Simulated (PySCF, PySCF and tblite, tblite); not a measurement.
# C5H12O2: conformers and averaged spectra, part 4 of 4

PySCF and tblite. Atoms count from 0.

### Step 13. Shieldings, conformer 7: PBE0/pcSseg-1

What the job is given:

```
{"job": {"xc": "PBE0", "basis": "pcSseg-1", "kind": "nmr", "pop": false}, "charge": 0, "multiplicity": 1}
C      1.786984     0.942993     1.302141
O      1.255433     1.151427     0.019060
C      0.894298    -0.028196    -0.665765
C     -0.472884    -0.620993    -0.260696
C     -0.540848    -2.102790    -0.616055
O     -1.542816     0.009719    -0.936532
C     -1.791819     1.332460    -0.526379
H      1.054809     0.506403     1.990784
H      2.665303     0.286215     1.262783
H      2.083637     1.922372     1.672713
H      0.848809     0.245132    -1.723658
H      1.674266    -0.790512    -0.529784
H     -0.610920    -0.494045     0.826961
H     -0.344158    -2.232759    -1.676561
H      0.186946    -2.668542    -0.041368
H     -1.537028    -2.479205    -0.402283
H     -2.031535     1.371863     0.544347
H     -2.651395     1.671349    -1.101752
H     -0.936884     1.986358    -0.719773
```

The log of the run:

```text
coarse grid: 15048 points
cycle   1  E = -347.5581123925  dE =  6.952e-01  |g| = 7.329e-01  |ddm| = 3.546e+00
cycle   2  E = -347.4496778687  dE =  1.084e-01  |g| = 1.075e+00  |ddm| = 1.560e+00
cycle   3  E = -347.6589711423  dE = -2.093e-01  |g| = 9.238e-02  |ddm| = 1.021e+00
cycle   4  E = -347.6604036319  dE = -1.432e-03  |g| = 3.510e-02  |ddm| = 7.603e-02
cycle   5  E = -347.6606955406  dE = -2.919e-04  |g| = 5.172e-03  |ddm| = 2.883e-02
cycle   6  E = -347.6607008337  dE = -5.293e-06  |g| = 1.344e-03  |ddm| = 4.133e-03
final grid: 142920 points
cycle   7  E = -347.7253029339  dE = -4.289e-05  |g| = 1.462e-02  |ddm| = 3.259e-02
cycle   8  E = -347.7252622699  dE =  4.066e-05  |g| = 2.116e-02  |ddm| = 2.167e-02
cycle   9  E = -347.7253432579  dE = -8.099e-05  |g| = 1.662e-03  |ddm| = 1.355e-02
cycle  10  E = -347.7253438703  dE = -6.124e-07  |g| = 1.544e-04  |ddm| = 1.619e-03
cycle  11  E = -347.7253438752  dE = -4.868e-09  |g| = 5.224e-05  |ddm| = 1.910e-04
cycle  12  E = -347.7253438757  dE = -5.448e-10  |g| = 2.042e-05  |ddm| = 5.797e-05
converged SCF energy = -347.7253438757

GIAO shielding tensors (ppm)
atom      isotropic    diamagn.    paramagn.     s11        s22        s33       span
  0 C      127.429     245.518    -118.089     91.320    108.665    182.302     90.981
  1 O      306.123     396.262     -90.139    256.477    312.530    349.361     92.884
  2 C      101.227     248.234    -147.007     71.622     89.613    142.445     70.823
  3 C      112.326     248.123    -135.797     87.161     98.480    151.335     64.175
  4 C      165.812     247.628     -81.816    142.870    167.410    187.157     44.287
  5 O      282.644     396.095    -113.450    241.307    271.445    335.182     93.875
  6 C      126.560     246.132    -119.572     95.542    103.937    180.202     84.660
  7 H       28.104      31.344      -3.241     23.808     26.977     33.526      9.719
  8 H       28.821      29.426      -0.604     25.146     26.447     34.871      9.724
  9 H       27.914      28.740      -0.825     23.978     25.488     34.278     10.300
 10 H       27.552      31.625      -4.073     24.117     27.885     30.653      6.536
 11 H       28.549      32.887      -4.338     23.419     30.702     31.526      8.108
 12 H       27.999      34.052      -6.053     25.653     27.766     30.578      4.924
 13 H       30.673      30.084       0.589     27.245     28.949     35.824      8.579
 14 H       31.082      30.346       0.737     26.690     29.081     37.476     10.785
 15 H       30.403      29.501       0.902     26.185     28.237     36.788     10.603
 16 H       28.473      30.734      -2.261     25.234     26.038     34.148      8.914
 17 H       28.036      28.864      -0.828     23.877     25.702     34.528     10.651
 18 H       27.501      31.115      -3.614     22.652     27.505     32.345      9.693
```

It took 21 s on 1 thread of Intel Xeon Platinum 8488C, shared host; peak memory 0.84 GiB.

This run: HOMO -6.77 eV, LUMO 1.45 eV; dipole 1.83 D.

### Step 14. Shieldings, conformer 8: PBE0/pcSseg-1

What the job is given:

```
{"job": {"xc": "PBE0", "basis": "pcSseg-1", "kind": "nmr", "pop": false}, "charge": 0, "multiplicity": 1}
C      2.730811     0.475445     0.061707
O      1.752201     0.120206    -0.883668
C      0.456473     0.593503    -0.605822
C     -0.264482    -0.199135     0.507137
C     -0.504072    -1.642280     0.065303
O     -1.424796     0.471354     0.967117
C     -2.496637     0.598756     0.062144
H      2.588483    -0.036089     1.019761
H      3.686119     0.173588    -0.364265
H      2.736154     1.557988     0.236745
H      0.483484     1.656953    -0.323464
H     -0.086395     0.487927    -1.549173
H      0.372524    -0.202865     1.399669
H     -1.008330    -2.198968     0.851533
H     -1.103917    -1.678645    -0.841002
H      0.455559    -2.106153    -0.144483
H     -2.894035    -0.374037    -0.243099
H     -2.219441     1.171066    -0.828682
H     -3.269507     1.140635     0.605081
```

The log of the run:

```text
coarse grid: 15048 points
cycle   1  E = -347.5589474729  dE =  6.857e-01  |g| = 7.172e-01  |ddm| = 3.554e+00
cycle   2  E = -347.4752224046  dE =  8.373e-02  |g| = 1.003e+00  |ddm| = 1.426e+00
cycle   3  E = -347.6551255152  dE = -1.799e-01  |g| = 8.742e-02  |ddm| = 8.977e-01
cycle   4  E = -347.6563819007  dE = -1.256e-03  |g| = 3.328e-02  |ddm| = 7.047e-02
cycle   5  E = -347.6566417207  dE = -2.598e-04  |g| = 5.438e-03  |ddm| = 2.821e-02
cycle   6  E = -347.6566477496  dE = -6.029e-06  |g| = 1.108e-03  |ddm| = 4.753e-03
final grid: 142920 points
cycle   7  E = -347.7219929057  dE = -5.321e-05  |g| = 1.485e-02  |ddm| = 3.214e-02
cycle   8  E = -347.7219532858  dE =  3.962e-05  |g| = 2.117e-02  |ddm| = 2.166e-02
cycle   9  E = -347.7220347936  dE = -8.151e-05  |g| = 1.558e-03  |ddm| = 1.325e-02
cycle  10  E = -347.7220353115  dE = -5.179e-07  |g| = 2.087e-04  |ddm| = 1.488e-03
cycle  11  E = -347.7220353206  dE = -9.103e-09  |g| = 5.793e-05  |ddm| = 2.291e-04
cycle  12  E = -347.7220353211  dE = -4.790e-10  |g| = 3.374e-05  |ddm| = 7.167e-05
cycle  13  E = -347.7220353213  dE = -2.033e-10  |g| = 4.608e-06  |ddm| = 2.855e-05
converged SCF energy = -347.7220353213

GIAO shielding tensors (ppm)
atom      isotropic    diamagn.    paramagn.     s11        s22        s33       span
  0 C      127.578     244.714    -117.136     90.483    109.047    183.204     92.720
  1 O      326.087     395.238     -69.151    295.801    320.443    362.017     66.217
  2 C      107.479     248.621    -141.143     77.725    102.020    142.691     64.966
  3 C      116.682     247.239    -130.557     80.681    106.383    162.982     82.301
  4 C      170.901     250.391     -79.490    152.079    172.325    188.299     36.220
  5 O      305.490     396.394     -90.904    246.334    304.219    365.916    119.583
  6 C      136.153     245.026    -108.873    109.563    116.392    182.506     72.943
  7 H       28.157      30.536      -2.379     23.620     26.862     33.990     10.370
  8 H       27.900      28.007      -0.107     23.891     25.349     34.461     10.570
  9 H       28.738      29.118      -0.381     25.339     26.085     34.788      9.449
 10 H       28.281      32.712      -4.431     23.990     29.853     31.001      7.011
 11 H       27.698      32.400      -4.702     22.773     28.458     31.863      9.090
 12 H       27.549      33.346      -5.797     24.179     26.834     31.634      7.454
 13 H       30.648      30.455       0.193     26.853     27.511     37.578     10.725
 14 H       30.464      31.941      -1.476     26.949     29.176     35.268      8.319
 15 H       30.319      31.190      -0.871     25.387     30.017     35.553     10.165
 16 H       28.319      29.801      -1.481     23.977     26.889     34.091     10.113
 17 H       28.712      30.479      -1.767     23.788     27.431     34.918     11.130
 18 H       28.214      28.430      -0.216     24.116     25.797     34.728     10.612
```

Run time: 22 s. Hardware: 1 thread of Intel Xeon Platinum 8488C, shared host; peak memory 0.84 GiB.

Key values: HOMO -6.91 eV, LUMO 1.49 eV; dipole 0.20 D.

### Step 15. Shieldings, conformer 9: PBE0/pcSseg-1

What the job is given:

```
{"job": {"xc": "PBE0", "basis": "pcSseg-1", "kind": "nmr", "pop": false}, "charge": 0, "multiplicity": 1}
C     -2.833579    -0.301437    -0.767206
O     -1.822101     0.292688     0.003490
C     -0.611745    -0.424762    -0.033331
C      0.408420     0.314702     0.849002
C      0.827120     1.632514     0.198674
O      1.489975    -0.513283     1.231261
C      2.365224    -0.932162     0.210271
H     -3.062906    -1.314015    -0.412141
H     -3.714892     0.327946    -0.663218
H     -2.547496    -0.358240    -1.825485
H     -0.756514    -1.445021     0.356479
H     -0.251875    -0.498024    -1.072399
H     -0.089973     0.533392     1.800093
H      1.558778     2.140258     0.822082
H      1.251789     1.467267    -0.789077
H     -0.053706     2.258718     0.095997
H      1.849680    -1.509757    -0.563874
H      3.098034    -1.571689     0.699743
H      2.885962    -0.089843    -0.255720
```

The log of the run:

```text
coarse grid: 15048 points
cycle   1  E = -347.5601621162  dE =  6.930e-01  |g| = 7.204e-01  |ddm| = 3.548e+00
cycle   2  E = -347.4697472439  dE =  9.041e-02  |g| = 1.021e+00  |ddm| = 1.480e+00
cycle   3  E = -347.6576789335  dE = -1.879e-01  |g| = 8.743e-02  |ddm| = 9.415e-01
cycle   4  E = -347.6589272933  dE = -1.248e-03  |g| = 3.300e-02  |ddm| = 6.769e-02
cycle   5  E = -347.6591789933  dE = -2.517e-04  |g| = 5.432e-03  |ddm| = 2.658e-02
cycle   6  E = -347.6591849591  dE = -5.966e-06  |g| = 8.989e-04  |ddm| = 4.733e-03
final grid: 142920 points
cycle   7  E = -347.7240558303  dE = -4.041e-05  |g| = 1.468e-02  |ddm| = 2.795e-02
cycle   8  E = -347.7240181381  dE =  3.769e-05  |g| = 2.083e-02  |ddm| = 2.108e-02
cycle   9  E = -347.7240964557  dE = -7.832e-05  |g| = 1.552e-03  |ddm| = 1.291e-02
cycle  10  E = -347.7240969839  dE = -5.282e-07  |g| = 1.457e-04  |ddm| = 1.491e-03
cycle  11  E = -347.7240969880  dE = -4.140e-09  |g| = 5.160e-05  |ddm| = 1.738e-04
cycle  12  E = -347.7240969885  dE = -4.682e-10  |g| = 2.310e-05  |ddm| = 6.252e-05
converged SCF energy = -347.7240969885

GIAO shielding tensors (ppm)
atom      isotropic    diamagn.    paramagn.     s11        s22        s33       span
  0 C      124.989     243.113    -118.124     93.908     97.265    183.794     89.885
  1 O      315.886     397.701     -81.815    290.183    311.738    345.737     55.555
  2 C      105.704     250.283    -144.579     78.301     96.560    142.250     63.950
  3 C      111.040     245.347    -134.307     81.985     96.414    154.722     72.737
  4 C      169.616     250.468     -80.851    149.557    170.866    188.426     38.869
  5 O      300.358     395.187     -94.829    238.278    302.983    359.812    121.535
  6 C      135.286     245.540    -110.254    108.016    115.703    182.140     74.124
  7 H       28.335      28.514      -0.178     24.637     25.844     34.524      9.888
  8 H       27.765      27.848      -0.083     23.730     25.185     34.381     10.651
  9 H       28.405      29.110      -0.705     24.620     26.198     34.397      9.777
 10 H       28.078      33.029      -4.952     24.492     28.885     30.857      6.365
 11 H       28.289      33.987      -5.698     24.711     28.444     31.713      7.003
 12 H       27.760      31.936      -4.176     24.227     27.882     31.170      6.943
 13 H       30.615      30.040       0.575     26.751     27.549     37.546     10.795
 14 H       30.462      32.112      -1.650     27.329     29.144     34.913      7.584
 15 H       30.272      31.107      -0.836     25.387     30.006     35.421     10.034
 16 H       28.789      31.044      -2.254     24.007     27.590     34.772     10.765
 17 H       28.189      28.413      -0.224     24.160     25.804     34.602     10.442
 18 H       28.257      29.883      -1.626     24.066     26.794     33.910      9.844
```

It took 21 s on 1 thread of Intel Xeon Platinum 8488C, shared host; peak memory 0.84 GiB.

In short: HOMO -7.25 eV, LUMO 1.51 eV; dipole 2.05 D.

### Step 16. Shieldings, conformer 10: PBE0/pcSseg-1

What the job is given:

```
{"job": {"xc": "PBE0", "basis": "pcSseg-1", "kind": "nmr", "pop": false}, "charge": 0, "multiplicity": 1}
C      2.874923    -0.947816     0.271365
O      1.561780    -0.874569    -0.216830
C      0.949952     0.367473     0.035623
C     -0.524693     0.282675    -0.367411
C     -1.087610     1.665915    -0.702825
O     -1.215225    -0.310030     0.718340
C     -2.374485    -1.015939     0.363857
H      3.516154    -0.186820    -0.192882
H      2.903044    -0.812524     1.359848
H      3.247198    -1.938586     0.018736
H      1.004493     0.613767     1.105409
H      1.457547     1.160836    -0.535247
H     -0.593067    -0.373767    -1.247890
H     -0.572449     2.084501    -1.562604
H     -2.147539     1.595886    -0.933884
H     -0.962215     2.328925     0.149590
H     -2.147950    -1.815754    -0.351803
H     -3.141193    -0.361842    -0.068771
H     -2.758468    -1.453080     1.283765
```

The log of the run:

```text
coarse grid: 15048 points
cycle   1  E = -347.5574115895  dE =  7.004e-01  |g| = 7.345e-01  |ddm| = 3.547e+00
cycle   2  E = -347.4496660511  dE =  1.077e-01  |g| = 1.074e+00  |ddm| = 1.575e+00
cycle   3  E = -347.6596762122  dE = -2.100e-01  |g| = 9.153e-02  |ddm| = 1.023e+00
cycle   4  E = -347.6610598635  dE = -1.384e-03  |g| = 3.551e-02  |ddm| = 7.503e-02
cycle   5  E = -347.6613549405  dE = -2.951e-04  |g| = 5.666e-03  |ddm| = 2.860e-02
cycle   6  E = -347.6613610342  dE = -6.094e-06  |g| = 1.648e-03  |ddm| = 4.544e-03
final grid: 142920 points
cycle   7  E = -347.7259571971  dE = -3.655e-05  |g| = 1.446e-02  |ddm| = 2.711e-02
cycle   8  E = -347.7259200137  dE =  3.718e-05  |g| = 2.064e-02  |ddm| = 2.049e-02
cycle   9  E = -347.7259959927  dE = -7.598e-05  |g| = 1.670e-03  |ddm| = 1.283e-02
cycle  10  E = -347.7259966205  dE = -6.278e-07  |g| = 1.188e-04  |ddm| = 1.644e-03
cycle  11  E = -347.7259966235  dE = -2.968e-09  |g| = 4.466e-05  |ddm| = 1.707e-04
cycle  12  E = -347.7259966239  dE = -3.741e-10  |g| = 2.033e-05  |ddm| = 5.433e-05
converged SCF energy = -347.7259966239

GIAO shielding tensors (ppm)
atom      isotropic    diamagn.    paramagn.     s11        s22        s33       span
  0 C      125.529     242.748    -117.219     94.099     98.858    183.630     89.531
  1 O      309.032     398.521     -89.489    271.361    312.642    343.093     71.732
  2 C      102.398     247.213    -144.815     73.630     88.537    145.028     71.397
  3 C      103.945     244.702    -140.757     84.336     87.373    140.128     55.792
  4 C      170.967     248.890     -77.923    151.871    173.859    187.171     35.301
  5 O      293.240     399.435    -106.196    258.249    269.562    351.908     93.659
  6 C      127.424     243.820    -116.396     91.203    107.385    183.685     92.483
  7 H       28.489      28.197       0.292     24.731     26.081     34.655      9.923
  8 H       28.428      28.882      -0.453     24.517     26.344     34.424      9.908
  9 H       27.841      28.159      -0.318     23.856     25.305     34.362     10.506
 10 H       28.414      32.829      -4.415     25.618     28.849     30.777      5.159
 11 H       28.500      32.609      -4.109     24.368     29.424     31.710      7.342
 12 H       28.401      33.636      -5.235     26.462     28.042     30.698      4.236
 13 H       31.076      30.480       0.596     26.833     28.739     37.657     10.824
 14 H       30.136      30.424      -0.288     25.213     29.345     35.851     10.637
 15 H       30.993      30.667       0.325     27.438     29.006     36.534      9.096
 16 H       28.527      30.019      -1.492     24.326     26.591     34.664     10.338
 17 H       28.221      29.488      -1.267     23.819     26.360     34.484     10.665
 18 H       27.907      28.837      -0.930     23.948     25.318     34.455     10.507
```

It took 20 s on 1 thread of Intel Xeon Platinum 8488C, shared host; peak memory 0.84 GiB.

This run: HOMO -7.17 eV, LUMO 1.62 eV; dipole 0.93 D.

### Step 17. The ensemble: properties at PBE0/pcSseg-1

What the job is given:

```
{"job": {"study": "conf", "smiles": "COC[C@H](C)OC", "search": {"seed": 4887, "n_embed": 150, "ff_keep": 22, "window": 3.0, "nmax": 10, "temps": [250, 273.15, 298.15, 323.15, 373.15], "t_ref": 298.15, "order": 0.001}, "level": {"nmr": {"xc": "PBE0", "basis": "pcSseg-1"}}, "kind": "conf"}, "charge": 0, "multiplicity": 1}
C      3.077230    -0.506418     0.132194
O      1.729240    -0.475945     0.522906
C      0.905388     0.171649    -0.416744
C     -0.537228     0.162387     0.095643
C     -1.083242    -1.264660     0.132434
O     -1.265424     1.018774    -0.765192
C     -2.538073     1.379746    -0.290834
H      3.206085    -1.048600    -0.813093
H      3.479568     0.507164     0.011385
H      3.619512    -1.020795     0.922999
H      1.226055     1.213874    -0.561984
H      0.951941    -0.337155    -1.390894
H     -0.537474     0.576662     1.117377
H     -2.041159    -1.307440     0.644391
H     -1.205685    -1.636796    -0.882210
H     -0.373396    -1.892077     0.662778
H     -2.915185     2.134793    -0.978365
H     -2.478669     1.803903     0.719144
H     -3.229290     0.530184    -0.278155
```

The log of the run:

```text
conformer  sym    E(xTB)   E(DFT)   G(298.15 K)  weight  dipole/D
    1     C1      0.000    0.302    0.325   0.2094    1.612
    2     C1      0.283    0.330    0.209   0.2544    1.633
    3     C1      0.196    0.000    0.000   0.3623    0.123
    4     C1      0.059    1.021    1.196   0.0481    1.945
    5     C1      0.109    1.153    1.337   0.0379    1.652
    6     C1      0.440    1.623    1.609   0.0240    2.221
    7     C1      0.192    1.403    1.693   0.0208    1.829
    8     C1      0.469    3.386    3.717   0.0007    0.204
    9     C1      0.702    2.352    2.549   0.0049    2.053
   10     C1      1.555    1.499    1.342   0.0376    0.927

mean shielding (ppm) by class
class atoms           250 K   273.15 K   298.15 K   323.15 K   373.15 K
  0 C  0            125.465    125.496    125.528    125.558    125.612
  1 O  1            313.247    313.198     313.16    313.133    313.105
  2 C  2            105.497    105.485    105.474    105.464    105.449
  3 C  3            106.332    106.363    106.401     106.44    106.524
  4 C  4            167.429    167.432    167.444     167.46    167.498
  5 O  5            294.919    294.845     294.78    294.729    294.658
  6 C  6            127.634    127.634    127.639    127.648    127.674
  7 H  7,8,9          28.19     28.192     28.194     28.196     28.199
  8 H  10            28.126     28.126     28.127     28.128     28.129
  9 H  11            28.664     28.653     28.643     28.633     28.615
 10 H  12            28.341     28.336     28.331     28.326     28.316
 11 H  13,14,15       30.57     30.573     30.575     30.577     30.581
 12 H  16,17,18       28.15      28.15      28.15     28.151     28.152
```

It took 3.8 min on 1 thread of Intel Xeon Platinum 8488C, shared host. This counts the runs that the step sums up.

The search (ETKDG and KDG, MMFF94s, GFN2-xTB) embedded 150 structures, kept 16 distinct ones after the force field and 16 after xTB; 10 were carried on (window 3.0 kcal/mol at the search's own energies). Energies: PBE0/pcSseg-1 with D3(BJ).

The conformers at 298 K:

```tsv
no.	group	mirror pair	ΔE xTB	ΔE DFT	ΔG	weight (%)	μ (D)	C0–O1–C2–C3 (°)	O1–C2–C3–O5 (°)	C2–C3–O5–C6 (°)	A, B, C (GHz)
1	C1	no	0.00	0.30	0.33	20.9	1.61	178	86	-73	3.63, 1.75, 1.26
2	C1	no	0.28	0.33	0.21	25.4	1.63	178	172	-81	4.48, 1.43, 1.16
3	C1	no	0.20	0.00	0.00	36.2	0.12	-180	170	-166	6.35, 1.24, 1.11
4	C1	no	0.06	1.02	1.20	4.8	1.95	-76	176	-170	5.17, 1.36, 1.26
5	C1	no	0.11	1.15	1.34	3.8	1.65	-74	86	-163	3.66, 1.85, 1.33
6	C1	no	0.44	1.62	1.61	2.4	2.22	-77	-180	-81	3.99, 1.59, 1.31
7	C1	no	0.19	1.40	1.69	2.1	1.83	80	83	-70	3.33, 1.92, 1.40
8	C1	no	0.47	3.39	3.72	0.1	0.20	-76	167	67	4.94, 1.44, 1.32
9	C1	no	0.70	2.35	2.55	0.5	2.05	-180	161	67	5.09, 1.37, 1.21
10	C1	no	1.55	1.50	1.34	3.8	0.93	-173	83	-152	4.34, 1.46, 1.18
```

Energies in kcal/mol. ΔG holds xTB vibrations and rotation, symmetry numbers and mirror pairs.

Weights (%) by temperature:

```tsv
no.	250 K	273 K	298 K	323 K	373 K
3	40.6	38.4	36.2	34.4	31.2
2	26.0	25.8	25.4	25.0	24.1
1	20.9	21.0	20.9	20.8	20.5
4	3.7	4.3	4.8	5.3	6.1
5	2.9	3.3	3.8	4.2	5.0
10	2.7	3.2	3.8	4.3	5.2
```

Other ways of weighting, at the same temperature:

```tsv
scheme	3	2	1	4	5	10	mean μ (D)
DFT free energy	36	25	21	5	4	4	1.09
DFT energy, symmetry counted	36	21	22	6	5	3	1.10
DFT energy alone	36	21	22	6	5	3	1.10
xTB energy, symmetry counted	12	10	16	15	14	1	1.48
xTB free energy	14	15	18	13	12	2	1.47
lowest conformer only	100	0	0	0	0	0	0.12
equal weights	10	10	10	10	10	10	1.42
conformers found from three starts alone	0	0	100	0	0	0	1.61
```

Shifts against references run at the same level (¹³C TMS 186.9, ¹H TMS 31.72, ¹⁷O H2O 336.1 ppm of shielding), by class of atoms, at 298 K:

```tsv
atoms	environment	no. 3	no. 2	no. 1	average
C2	sp3 CH2 bonded to O	81.6	77.0	86.6	81.5
C3	sp3 CH bonded to O	80.4	80.9	81.2	80.5
C0	methyl carbon bonded to O	61.7	61.7	61.2	61.4
C6	methyl carbon bonded to O	58.6	59.4	60.8	59.3
C4	methyl carbon	17.5	22.1	21.5	19.5
H10	hydrogen on an sp3 CH2 bonded to O	3.51	3.84	3.52	3.59
H16, H17, H18	hydrogen on a methyl carbon bonded to O	3.55	3.56	3.63	3.57
H7, H8, H9	hydrogen on a methyl carbon bonded to O	3.56	3.55	3.47	3.52
H12	hydrogen on an sp3 CH bonded to O	3.34	3.22	3.54	3.39
H11	hydrogen on an sp3 CH2 bonded to O	3.01	2.73	3.34	3.07
H13, H14, H15	hydrogen on a methyl carbon	1.18	1.19	1.08	1.14
O5	ether oxygen	39.3	34.1	53.4	41.3
O1	ether oxygen	20.9	19.7	30.9	22.9
```

Effective distances for nuclear Overhauser effects, ⟨r⁻⁶⟩^(−1/6) over all pairs of two classes (Å): H10···H11 1.78; H12···H13 2.60; H10···H12 2.62; H12···H16 2.67; H7···H10 2.77; H7···H11 2.80; H11···H13 2.80; H11···H12 2.89.

### Step 18. Summary of results

This closing draws on all 4 parts.

```
                           quantity                                                 value
                         conformers  10; the first in weight is no. 3 (C1), 36 % at 298 K
            root-mean-square dipole                                                1.32 D
averaged ¹³C shifts (PBE0/pcSseg-1)                      81.5, 80.5, 61.4, 59.3, 19.5 ppm
 averaged ¹H shifts (PBE0/pcSseg-1)                3.59, 3.57, 3.52, 3.39, 3.07, 1.14 ppm
```

What this shows: At 298 K conformer 3 holds 36 % of the ensemble (41 % at 250 K, 31 % at 373 K). xTB puts no. 1 lowest, DFT no. 3. Among conformers over 5 %, C2 differs by 9.7 ppm, while the average moves by 0.0 ppm from 250 to 373 K.
